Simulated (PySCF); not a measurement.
# C2H6B2F2: the cost of one run

Programs: PySCF 2.14.0, with density-fitted response routines of our own. Each step states its level of theory. These are calculated values for one molecule in the gas phase, unless marked as measured. Atoms are numbered from 0 throughout.

### 1 The starting structure

12 atoms, charge 0, multiplicity 1; geometry from: GFN2-xTB. The atoms were then displaced at random by about 0.01 Å, so the start is not that level's minimum.

Bonds of the start (Å): C0–B1 1.59, B1–C2 1.60, C2–B3 1.53, B3–F4 1.32, B3–F5 1.34, C0–H6 1.10, C0–H7 1.06, C0–H8 1.12, B1–H9 1.16, C2–H10 1.10, C2–H11 1.07.

### 2 Geometry optimisation at PBE0-D3(BJ)/def2-SVP

Job settings and geometry (Å):

```
{"job": {"xc": "PBE0", "basis": "def2-SVP", "d3": "d3bj", "grid": 1, "shake": 0.01, "kind": "geom"}, "charge": 0, "multiplicity": 1}
C      1.632060    -0.274320     0.589470
B      0.611960    -0.178340    -0.626480
C     -0.714350     0.706790    -0.524930
B     -1.794430    -0.185480     0.087840
F     -1.990950    -0.367330     1.380530
F     -2.690830    -0.868690    -0.641390
H      2.395030     0.506200     0.447250
H      2.149260    -1.194760     0.649950
H      1.143130    -0.036030     1.564590
H      0.831530    -0.760910    -1.605930
H     -0.534280     1.551970     0.157480
H     -0.998440     1.072630    -1.487410
```

Run with:

```console
> OMP_NUM_THREADS=1 python probes_run.py task.json out
```

This one command runs all jobs of the session in turn.

Q: Estimate the wall time and peak memory of this first job on 1 thread of Arm Neoverse N1, shared host.

About 62 s, with a peak of 0.47 GiB.
